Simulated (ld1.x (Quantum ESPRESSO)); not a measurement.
# Pseudopotential generation for phosphorus: ultrasoft, PBE

Aim: build the potential from the settings below, then test how well it stands in for the atom: other configurations, scattering, ghost states and the plane-wave cutoff that it needs.

Method: ld1.x (Quantum ESPRESSO) 7.5, PBE, scalar-relativistic.

**1. Starting point**

Typed settings, in words:

```json
{"element": "phosphorus (P, Z = 15)", "type": "ultrasoft", "frozen core": "[Ne]", "valence charge": "5", "reference configuration": "3s2 3p1 (charge +2)", "partial waves": "3s (bound): rcut 1.10, rcutus 1.35 bohr; 3s channel at -2 Ry: rcut 1.10, rcutus 1.35 bohr; 3p (bound): rcut 1.25, rcutus 1.55 bohr; 3p channel at -1.45 Ry: rcut 1.25, rcutus 1.55 bohr", "local potential": "all-electron potential smoothed inside 1.05 bohr (lloc = -1)", "core correction": "a·sin(br)/r model core inside 1.05 bohr", "augmentation charge": "built from norm-conserving waves at rcut, not smoothed further"}
```

The outer shells as boxes (Hund's rule for the drawing; the calculation is spin-unpolarised):

```
[Ne] core
3s [↑↓]
3p [↑ ][  ][  ]
```

The nodes and maxima of the atom's own shells, from an earlier all-electron run, set the scale for the radii.

All-electron outer shells of the reference configuration (PBE, scalar-relativistic, ld1.x):

```csv
shell,level (eV),outermost node (bohr),outermost maximum (bohr)
3s,-33.96,0.65,1.52
3p,-24.28,0.63,1.68
3d,-12.01,–,2.13
4f,-3.97,–,5.85
```

**2. The generation run**

Contents of P.in:

```
 &input
   title='P', zed=15., rel=1, dft='PBE', iswitch=3,
   config='[Ne] 3s2 3p1',
   nld=2, rlderiv=1.70, eminld=-4.0, emaxld=5.0, deld=0.02
 /
 &inputp
   pseudotype=3, tm=.true., lloc=-1, rcloc=1.05,
   nlcc=.true., rcore=1.05,
   file_pseudopw='P.UPF', file_wfcaegen='ae.wfc', file_wfcncgen='nc.wfc', file_beta='beta', file_chi='chi', file_wfcusgen='us.wfc'
 /
4
3S  1  0   2.00   0.00  1.10  1.35  0.0
3S  1  0   0.00  -2.00  1.10  1.35  0.0
3P  2  1   1.00   0.00  1.25  1.55  0.0
3P  2  1   0.00  -1.45  1.25  1.55  0.0
 &test
   configts(1)='3s2 3p1'
 /
```

Command:

```console
ld1.x < P.in > P.out
```

What the program wrote to P.out (without the banner and most projector matrices):

```text
     Program LD1 v.7.5
     --------------------------- All-electron run ----------------------------

     P
     scalar relativistic calculation

     atomic number is 15.00
     dft =PBE   lsd =0 sic =0 latt =0  beta=0.20 tr2=1.0E-14
     Exchange-correlation= PBE
                           (   1   4   3   4   0   0   0)
     mesh =1147 r(mesh) = 101.18493 a.u. xmin = -7.00 dx = 0.01250
     1 Ry =  13.60569312 eV, c = 137.03599908

     n l     nl                  e(Ry)          e(Ha)          e(eV)
     1 0     1S 1( 2.00)      -154.9630       -77.4815     -2108.3789
     2 0     2S 1( 2.00)       -14.5179        -7.2590      -197.5263
     2 1     2P 1( 6.00)       -10.8844        -5.4422      -148.0898
     3 0     3S 1( 2.00)        -2.4957        -1.2479       -33.9561
     3 1     3P 1( 1.00)        -1.7842        -0.8921       -24.2751

     final scf error:  6.1E-15 reached in  21 iterations

     Etot =    -681.683248 Ry,    -340.841624 Ha,   -9274.773073 eV

     Ekin =     683.916636 Ry,     341.958318 Ha,    9305.159869 eV
     Encl =   -1604.490922 Ry,    -802.245461 Ha,  -21830.211109 eV
     Eh   =     283.668249 Ry,     141.834125 Ha,    3859.503146 eV
     Exc  =     -44.777210 Ry,     -22.388605 Ha,    -609.224979 eV

     normalization and overlap integrals

     s(1S/1S) =  1.000000  <r> =   0.1036  <r2> =    0.0144  r(max) =   0.0675
     s(2S/2S) =  1.000000  <r> =   0.5191  <r2> =    0.3212  r(max) =   0.4187
     s(2P/2P) =  1.000000  <r> =   0.4842  <r2> =    0.2942  r(max) =   0.3559
     s(3S/3S) =  1.000000  <r> =   1.7434  <r2> =    3.4850  r(max) =   1.5173
     s(3P/3P) =  1.000000  <r> =   1.9714  <r2> =    4.5138  r(max) =   1.6769

     ------------------------ End of All-electron run ------------------------

     --------------------- Generating US pseudopotential ---------------------

      Generating local potential from pseudized AE potential:
      Matching radius rcloc =   1.0500

      Local pseudo, rcloc= 1.043 Estimated cut-off energy=    21.54 Ry

      Computing core charge for nlcc:

       r > 1.06 : true rho core
       r < 1.06 : rho core = a sin(br)/r    a=   2.84  b=   2.59

      Integrated core pseudo-charge :   1.45

      Wfc   3S  rcut= 1.096  Using Troullier-Martins method
      Wfc-us  3S rcutus= 1.339  Estimated cut-off energy=    23.60 Ry

      Wfc   3S  rcut= 1.096  Using Troullier-Martins method
      Wfc-us  3S rcutus= 1.339  Estimated cut-off energy=    24.22 Ry

      Wfc   3P  rcut= 1.242  Using Troullier-Martins method
      Wfc-us  3P rcutus= 1.556  Estimated cut-off energy=    30.45 Ry

      Wfc   3P  rcut= 1.242  Using Troullier-Martins method
      Wfc-us  3P rcutus= 1.556  Estimated cut-off energy=    30.96 Ry

     ------------------- End of pseudopotential generation -------------------

     [... the all-electron block is printed once more ...]


     Computing logarithmic derivative in   1.70868
     Computing logarithmic derivative in   1.70868
     Computing the partial wave expansion
     R is outside the sphere for l=    0 j= 0.00
     R is outside the sphere for l=    0 j= 0.00
     R is outside the sphere for l=    1 j= 0.00
     R is outside the sphere for l=    1 j= 0.00

     ---------------------- Testing the pseudopotential ----------------------

     P
     scalar relativistic calculation

     atomic number is 15.00   valence charge is  5.00
     dft =PBE   lsd =0 sic =0 latt =0  beta=0.20 tr2=1.0E-14
     mesh =1147 r(mesh) = 101.18493 xmin = -7.00 dx = 0.01250

     n l     nl             e AE (Ry)        e PS (Ry)    De AE-PS (Ry)
     1 0     3S   1( 2.00)       -2.49572       -2.49573        0.00001
     2 1     3P   1( 1.00)       -1.78418       -1.78419        0.00000

     eps = 1.1E-15  iter =  3

     Etot =    -681.683248 Ry,    -340.841624 Ha,   -9274.773073 eV
     Etotps =   -12.338869 Ry,      -6.169434 Ha,    -167.878861 eV

     Ekin =       3.195526 Ry,       1.597763 Ha,      43.477352 eV
     Encl =     -19.544860 Ry,      -9.772430 Ha,    -265.921364 eV
     Ehrt =       4.441856 Ry,       2.220928 Ha,      60.434536 eV
     Ecxc =      -3.633985 Ry,      -1.816992 Ha,     -49.442883 eV
     (Ecc =      -1.565845 Ry,      -0.782923 Ha,     -21.304409 eV)
     Epseu=       3.202593 Ry,       1.601297 Ha,      43.573498 eV

     ---------------------- End of pseudopotential test ----------------------
```

It took 1.8 s on 1 thread, shared host. (Generation and the later configuration tests together.)

All-electron and pseudo partial waves u(r) = r·R(r), from the program's wave files:

| r (bohr) | 3p AE | 3p PS | 3s AE | 3s PS |
| --- | --- | --- | --- | --- |
| 0.078 | -0.1132 | 0.0050 | 0.1880 | 0.0139 |
| 0.155 | -0.2606 | 0.0197 | -0.0599 | 0.0299 |
| 0.232 | -0.3441 | 0.0434 | -0.2864 | 0.0503 |
| 0.310 | -0.3564 | 0.0760 | -0.3982 | 0.0771 |
| 0.388 | -0.3121 | 0.1160 | -0.3996 | 0.1115 |
| 0.465 | -0.2320 | 0.1617 | -0.3244 | 0.1537 |
| 0.542 | -0.1312 | 0.2120 | -0.2038 | 0.2040 |
| 0.620 | -0.0196 | 0.2664 | -0.0592 | 0.2627 |
| 0.698 | 0.0933 | 0.3226 | 0.0908 | 0.3279 |
| 0.775 | 0.2007 | 0.3786 | 0.2333 | 0.3968 |
| 0.852 | 0.3008 | 0.4339 | 0.3638 | 0.4681 |
| 0.930 | 0.3926 | 0.4879 | 0.4800 | 0.5402 |
| 1.008 | 0.4740 | 0.5391 | 0.5788 | 0.6094 |
| 1.085 | 0.5437 | 0.5859 | 0.6590 | 0.6722 |
| 1.162 | 0.6031 | 0.6284 | 0.7230 | 0.7272 |
| 1.240 | 0.6532 | 0.6666 | 0.7723 | 0.7730 |
| 1.318 | 0.6935 | 0.6993 | 0.8072 | 0.8072 |
| 1.395 | 0.7240 | 0.7258 | 0.8288 | 0.8288 |
| 1.472 | 0.7460 | 0.7463 | 0.8391 | 0.8391 |
| 1.550 | 0.7604 | 0.7604 | 0.8395 | 0.8395 |
| 1.628 | 0.7675 | 0.7675 | 0.8313 | 0.8313 |
| 1.705 | 0.7682 | 0.7682 | 0.8162 | 0.8162 |
| 1.782 | 0.7635 | 0.7635 | 0.7953 | 0.7953 |
| 1.860 | 0.7538 | 0.7538 | 0.7696 | 0.7696 |
| 1.938 | 0.7401 | 0.7401 | 0.7402 | 0.7402 |
| 2.015 | 0.7231 | 0.7231 | 0.7086 | 0.7086 |

**3. Transferability test**

Contents of P.test.in:

```
 &input
   title='P', zed=15., rel=1, dft='PBE', iswitch=2,
   config='[Ne] 3s2 3p1'
 /
 &test
   file_pseudo='P.UPF', nconf=8,
   configts(1)='3s2 3p1',
   configts(2)='3s2 3p3',
   configts(3)='3s2 3p2',
   configts(4)='3s2 3p0',
   configts(5)='3s1 3p3',
   configts(6)='3s2 3p2.5',
   configts(7)='3s1 3p4',
   configts(8)='3s0 3p5'
 /
```

Command:

```console
ld1.x < P.test.in > P.test.out
```

P.test.out, the pseudopotential blocks:

```text
     ---------------------- Testing the pseudopotential ----------------------

     P
     scalar relativistic calculation

     atomic number is 15.00   valence charge is  5.00
     dft =PBE   lsd =0 sic =0 latt =0  beta=0.20 tr2=1.0E-14
     mesh =1147 r(mesh) = 101.18493 xmin = -7.00 dx = 0.01250

     n l     nl             e AE (Ry)        e PS (Ry)    De AE-PS (Ry)
     1 0     3S   1( 2.00)       -2.49572       -2.49573        0.00001
     2 1     3P   1( 1.00)       -1.78418       -1.78419        0.00000

     eps = 1.1E-15  iter =  3

     Etot =    -681.683248 Ry,    -340.841624 Ha,   -9274.773073 eV
     Etotps =   -12.338869 Ry,      -6.169434 Ha,    -167.878861 eV

     Ekin =       3.195526 Ry,       1.597763 Ha,      43.477352 eV
     Encl =     -19.544860 Ry,      -9.772430 Ha,    -265.921364 eV
     Ehrt =       4.441856 Ry,       2.220928 Ha,      60.434536 eV
     Ecxc =      -3.633985 Ry,      -1.816992 Ha,     -49.442883 eV
     (Ecc =      -1.565845 Ry,      -0.782923 Ha,     -21.304409 eV)
     Epseu=       3.202593 Ry,       1.601297 Ha,      43.573498 eV

     ---------------------- End of pseudopotential test ----------------------

     ---------------------- Testing the pseudopotential ----------------------

     P
     scalar relativistic calculation

     atomic number is 15.00   valence charge is  5.00
     dft =PBE   lsd =0 sic =0 latt =0  beta=0.20 tr2=1.0E-14
     mesh =1147 r(mesh) = 101.18493 xmin = -7.00 dx = 0.01250

     n l     nl             e AE (Ry)        e PS (Ry)    De AE-PS (Ry)
     1 0     3S   1( 2.00)       -1.02672       -1.02686        0.00013
     2 1     3P   1( 3.00)       -0.40475       -0.40504        0.00030

     eps = 4.0E-15  iter =  7

     Etot =    -683.805637 Ry,    -341.902819 Ha,   -9303.649656 eV
     Etotps =   -14.462122 Ry,      -7.231061 Ha,    -196.767192 eV
     dEtot_ae =      -2.122390 Ry
     dEtot_ps =      -2.123253 Ry,   Delta E=       0.000863 Ry

     Ekin =       4.683882 Ry,       2.341941 Ha,      63.727460 eV
     Encl =     -28.176697 Ry,     -14.088348 Ha,    -383.363487 eV
     Ehrt =      10.414658 Ry,       5.207329 Ha,     141.698644 eV
     Ecxc =      -4.803617 Ry,      -2.401809 Ha,     -65.356539 eV
     (Ecc =      -1.565845 Ry,      -0.782923 Ha,     -21.304409 eV)
     Epseu=       3.419652 Ry,       1.709826 Ha,      46.526730 eV

     ---------------------- End of pseudopotential test ----------------------

     ---------------------- Testing the pseudopotential ----------------------

     P
     scalar relativistic calculation

     atomic number is 15.00   valence charge is  5.00
     dft =PBE   lsd =0 sic =0 latt =0  beta=0.20 tr2=1.0E-14
     mesh =1147 r(mesh) = 101.18493 xmin = -7.00 dx = 0.01250

     n l     nl             e AE (Ry)        e PS (Ry)    De AE-PS (Ry)
     1 0     3S   1( 2.00)       -1.71157       -1.71192        0.00035
     2 1     3P   1( 2.00)       -1.04479       -1.04527        0.00048

     eps = 5.0E-16  iter =  7

     Etot =    -683.090526 Ry,    -341.545263 Ha,   -9293.920071 eV
     Etotps =   -13.746549 Ry,      -6.873275 Ha,    -187.031331 eV
     dEtot_ae =      -1.407278 Ry
     dEtot_ps =      -1.407681 Ry,   Delta E=       0.000402 Ry

     Ekin =       4.131745 Ry,       2.065873 Ha,      56.215260 eV
     Encl =     -24.281368 Ry,     -12.140684 Ha,    -330.364841 eV
     Ehrt =       7.292778 Ry,       3.646389 Ha,      99.223295 eV
     Ecxc =      -4.263175 Ry,      -2.131587 Ha,     -58.003446 eV
     (Ecc =      -1.565845 Ry,      -0.782923 Ha,     -21.304409 eV)
     Epseu=       3.373470 Ry,       1.686735 Ha,      45.898400 eV

     ---------------------- End of pseudopotential test ----------------------

     ---------------------- Testing the pseudopotential ----------------------

     P
     scalar relativistic calculation

     atomic number is 15.00   valence charge is  5.00
     dft =PBE   lsd =0 sic =0 latt =0  beta=0.20 tr2=1.0E-14
     mesh =1147 r(mesh) = 101.18493 xmin = -7.00 dx = 0.01250

     n l     nl             e AE (Ry)        e PS (Ry)    De AE-PS (Ry)
     1 0     3S   1( 2.00)       -3.35247       -3.35074       -0.00174
     2 1     3P   1( 0.00)       -2.59815       -2.59611       -0.00204

     eps = 7.9E-15  iter =  6

     Etot =    -679.497469 Ry,    -339.748735 Ha,   -9245.034047 eV
     Etotps =   -10.153807 Ry,      -5.076903 Ha,    -138.149580 eV
     dEtot_ae =       2.185778 Ry
     dEtot_ps =       2.185062 Ry,   Delta E=       0.000716 Ry

     Ekin =       1.859594 Ry,       0.929797 Ha,      25.301067 eV
     Encl =     -14.073140 Ry,      -7.036570 Ha,    -191.474829 eV
     Ehrt =       2.143621 Ry,       1.071811 Ha,      29.165455 eV
     Ecxc =      -2.961224 Ry,      -1.480612 Ha,     -40.289511 eV
     (Ecc =      -1.565845 Ry,      -0.782923 Ha,     -21.304409 eV)
     Epseu=       2.877342 Ry,       1.438671 Ha,      39.148238 eV

     ---------------------- End of pseudopotential test ----------------------

     ---------------------- Testing the pseudopotential ----------------------

     P
     scalar relativistic calculation

     atomic number is 15.00   valence charge is  5.00
     dft =PBE   lsd =0 sic =0 latt =0  beta=0.20 tr2=1.0E-14
     mesh =1147 r(mesh) = 101.18493 xmin = -7.00 dx = 0.01250

     n l     nl             e AE (Ry)        e PS (Ry)    De AE-PS (Ry)
     1 0     3S   1( 1.00)       -1.76236       -1.76250        0.00014
     2 1     3P   1( 3.00)       -1.08858       -1.08910        0.00052

     eps = 3.4E-16  iter =  7

     Etot =    -682.420191 Ry,    -341.210095 Ha,   -9284.799698 eV
     Etotps =   -13.076456 Ry,      -6.538228 Ha,    -177.914251 eV
     dEtot_ae =      -0.736943 Ry
     dEtot_ps =      -0.737588 Ry,   Delta E=       0.000644 Ry

     Ekin =       4.762710 Ry,       2.381355 Ha,      64.799974 eV
     Encl =     -23.564207 Ry,     -11.782103 Ha,    -320.607364 eV
     Ehrt =       7.090038 Ry,       3.545019 Ha,      96.464878 eV
     Ecxc =      -4.181334 Ry,      -2.090667 Ha,     -56.889943 eV
     (Ecc =      -1.565845 Ry,      -0.782923 Ha,     -21.304409 eV)
     Epseu=       2.816336 Ry,       1.408168 Ha,      38.318204 eV

     ---------------------- End of pseudopotential test ----------------------

     ---------------------- Testing the pseudopotential ----------------------

     P
     scalar relativistic calculation

     atomic number is 15.00   valence charge is  5.00
     dft =PBE   lsd =0 sic =0 latt =0  beta=0.20 tr2=1.0E-14
     mesh =1147 r(mesh) = 101.18493 xmin = -7.00 dx = 0.01250

     n l     nl             e AE (Ry)        e PS (Ry)    De AE-PS (Ry)
     1 0     3S   1( 2.00)       -1.35452       -1.35480        0.00028
     2 1     3P   1( 2.50)       -0.71036       -0.71079        0.00043

     eps = 2.4E-15  iter =  7

     Etot =    -683.528192 Ry,    -341.764096 Ha,   -9299.874819 eV
     Etotps =   -14.184474 Ry,      -7.092237 Ha,    -192.989598 eV
     dEtot_ae =      -1.844944 Ry
     dEtot_ps =      -1.845605 Ry,   Delta E=       0.000661 Ry

     Ekin =       4.455195 Ry,       2.227597 Ha,      60.616011 eV
     Encl =     -26.344170 Ry,     -13.172085 Ha,    -358.430692 eV
     Ehrt =       8.842643 Ry,       4.421321 Ha,     120.310286 eV
     Ecxc =      -4.547811 Ry,      -2.273905 Ha,     -61.876117 eV
     (Ecc =      -1.565845 Ry,      -0.782923 Ha,     -21.304409 eV)
     Epseu=       3.409669 Ry,       1.704835 Ha,      46.390913 eV

     ---------------------- End of pseudopotential test ----------------------

     ---------------------- Testing the pseudopotential ----------------------

     P
     scalar relativistic calculation

     atomic number is 15.00   valence charge is  5.00
     dft =PBE   lsd =0 sic =0 latt =0  beta=0.20 tr2=1.0E-14
     mesh =1147 r(mesh) = 101.18493 xmin = -7.00 dx = 0.01250

     n l     nl             e AE (Ry)        e PS (Ry)    De AE-PS (Ry)
     1 0     3S   1( 1.00)       -1.07856       -1.07848       -0.00008
     2 1     3P   1( 4.00)       -0.44625       -0.44654        0.00029

     eps = 1.0E-14  iter =  7

     Etot =    -683.178392 Ry,    -341.589196 Ha,   -9295.115553 eV
     Etotps =   -13.835126 Ry,      -6.917563 Ha,    -188.236476 eV
     dEtot_ae =      -1.495145 Ry
     dEtot_ps =      -1.496257 Ry,   Delta E=       0.001112 Ry

     Ekin =       5.261304 Ry,       2.630652 Ha,      71.583694 eV
     Encl =     -27.453920 Ry,     -13.726960 Ha,    -373.529604 eV
     Ehrt =      10.174602 Ry,       5.087301 Ha,     138.432512 eV
     Ecxc =      -4.722576 Ry,      -2.361288 Ha,     -64.253924 eV
     (Ecc =      -1.565845 Ry,      -0.782923 Ha,     -21.304409 eV)
     Epseu=       2.905464 Ry,       1.452732 Ha,      39.530846 eV

     ---------------------- End of pseudopotential test ----------------------

     ---------------------- Testing the pseudopotential ----------------------

     P
     scalar relativistic calculation

     atomic number is 15.00   valence charge is  5.00
     dft =PBE   lsd =0 sic =0 latt =0  beta=0.20 tr2=1.0E-14
     mesh =1147 r(mesh) = 101.18493 xmin = -7.00 dx = 0.01250

     n l     nl             e AE (Ry)        e PS (Ry)    De AE-PS (Ry)
     1 0     3S   1( 0.00)       -1.12597       -1.12560       -0.00037
     2 1     3P   1( 5.00)       -0.48451       -0.48476        0.00025

     eps = 5.9E-15  iter =  7

     Etot =    -682.541430 Ry,    -341.270715 Ha,   -9286.449244 eV
     Etotps =   -13.198645 Ry,      -6.599322 Ha,    -179.576707 eV
     dEtot_ae =      -0.858183 Ry
     dEtot_ps =      -0.859776 Ry,   Delta E=       0.001593 Ry

     Ekin =       5.877698 Ry,       2.938849 Ha,      79.970156 eV
     Encl =     -26.758718 Ry,     -13.379359 Ha,    -364.070901 eV
     Ehrt =       9.965257 Ry,       4.982628 Ha,     135.584225 eV
     Ecxc =      -4.651994 Ry,      -2.325997 Ha,     -63.293610 eV
     (Ecc =      -1.565845 Ry,      -0.782923 Ha,     -21.304409 eV)
     Epseu=       2.369113 Ry,       1.184556 Ha,      32.233423 eV

     ---------------------- End of pseudopotential test ----------------------
```

Excitation and ionisation energies from 3s2 3p1, with the error of the potential.

```csv
valence configuration,charge,ΔE all-electron (eV),error AE − PS (meV)
3s2 3p3,0,-28.877,+12
3s2 3p2,+1,-19.147,+5.5
3s2 3p0,+3,29.739,+9.7
3s1 3p3,+1,-10.027,+8.8
3s2 3p2.5,+0.5,-25.102,+9.0
3s1 3p4,0,-20.342,+15
3s0 3p5,0,-11.676,+22
```

**4. Scattering by logarithmic derivatives**

Taken from the files of the generation run. The phase is arctan(r·u′/u) with u = r·R, unwrapped, with energies in Ry. A pole is an energy at which the radial function vanishes at the test radius. The pseudo phase is shifted by a multiple of π to meet the all-electron one at the reference energy. Levels narrower than the energy grid can be missing from the poles. The last column is the largest difference on the grid between −1 and +1 Ry.

```tsv
channel	radius (bohr)	reference (Ry)	poles AE	poles PS	window around the reference with phases within 0.05 rad (Ry)	largest difference near zero (rad)
s	1.71	-2.50	1.59	1.59	the whole range	0.000
p	1.71	-1.78	2.61	2.67	the whole range	0.001
```

Phases (rad) along the scan:

```csv
E (Ry),p AE,p PS,s AE,s PS
-4.00,1.071,1.069,0.820,0.820
-3.52,0.983,0.982,0.577,0.577
-3.04,0.851,0.850,0.167,0.167
-2.56,0.634,0.633,-0.377,-0.377
-2.08,0.267,0.267,-0.821,-0.821
-1.60,-0.258,-0.258,-1.089,-1.089
-1.12,-0.735,-0.735,-1.249,-1.249
-0.64,-1.036,-1.036,-1.352,-1.352
-0.16,-1.216,-1.216,-1.423,-1.423
0.32,-1.330,-1.329,-1.476,-1.476
0.80,-1.408,-1.407,-1.518,-1.518
1.28,-1.465,-1.463,-1.552,-1.551
1.76,-1.510,-1.507,-1.581,-1.581
2.24,-1.546,-1.543,-1.607,-1.606
2.72,-1.577,-1.574,-1.631,-1.630
3.20,-1.605,-1.601,-1.654,-1.653
3.68,-1.631,-1.625,-1.677,-1.675
4.16,-1.656,-1.649,-1.700,-1.698
4.64,-1.681,-1.672,-1.725,-1.721
```

**5. Plane-wave convergence, by spherical Bessel functions**

This step uses the generator's waves and projectors in a separate script. Basis: spherical Bessel functions vanishing at 20 bohr, q² up to the cutoff; potential fixed at the reference.

All-electron valence levels (Ry): 3s -2.4957, 3p -1.7842. The lowest levels of each channel (Ry) by cutoff; the last column sums, over occupied levels, occupation times the distance from the level at 400 Ry. A positive value at high cutoff is not a bound level.

| cutoff (Ry) | s #1 | s #2 | p #1 | d #1 | f #1 | Σ f·Δε (mRy) |
| --- | --- | --- | --- | --- | --- | --- |
| 8 | -2.5037 | -0.8164 | -1.7733 | -0.7930 | -0.2915 | 26.8 |
| 10 | -2.5065 | -0.8170 | -1.7815 | -0.8107 | -0.2918 | 24.3 |
| 15 | -2.5079 | -0.8385 | -1.7840 | -0.8333 | -0.2920 | 24.5 |
| 18 | -2.5398 | -2.3026 | -1.7840 | -0.8434 | -0.2920 | 88.3 |
| 21 | -3.7143 | -2.4935 | -1.7840 | -0.8482 | -0.2920 | 4.8 |
| 25 | -4.8303 | -2.4951 | -1.7840 | -0.8521 | -0.2920 | 1.5 |
| 30 | -6.0109 | -2.4952 | -1.7841 | -0.8564 | -0.2920 | 1.3 |
| 35 | -6.7217 | -2.4953 | -1.7841 | -0.8593 | -0.2920 | 0.9 |
| 40 | -7.1207 | -2.4955 | -1.7842 | -0.8613 | -0.2920 | 0.5 |
| 45 | -7.2750 | -2.4956 | -1.7842 | -0.8622 | -0.2920 | 0.3 |
| 400 | -7.5108 | -2.4958 | -1.7842 | -0.8640 | -0.2920 | 0.0 |

The sum stays within 10 mRy from 21 Ry and within 1 mRy from 35 Ry. The sum leaves out empty levels, which can need more. Ghost test: ghost state, bound below the all-electron valence or empty levels of the same l: s at -102.2 eV.

**6. What came out**

```
                                                quantity                 value
               cutoffs for 10 and 1 mRy, occupied levels       21 Ry and 35 Ry
                                            bound ghosts       s at -102.19 eV
                            largest test error (AE − PS)  +22 meV, for 3s0 3p5
largest phase difference near zero energy, channels read             0.001 rad
         lowest eigenvalue of the overlap (Bessel basis)             0.454 (p)
```

It has a bound ghost (s), a state that the atom doesn't have, and that rules the file out. By total energies transferability is good: the largest error is 22 meV on 11.7 eV, for 3s0 3p5. Atomic tests can pass in spite of a ghost, since they solve only for the levels asked. By its cutoff, 21 Ry for the looser tolerance, it is soft on the atom at that tolerance. The slowest occupied level is 3s: taken alone it needs 25 Ry to come within 1 mRy, against 12 Ry for 3p. Near zero energy the phases of the channels with partial waves agree within 0.001 rad.
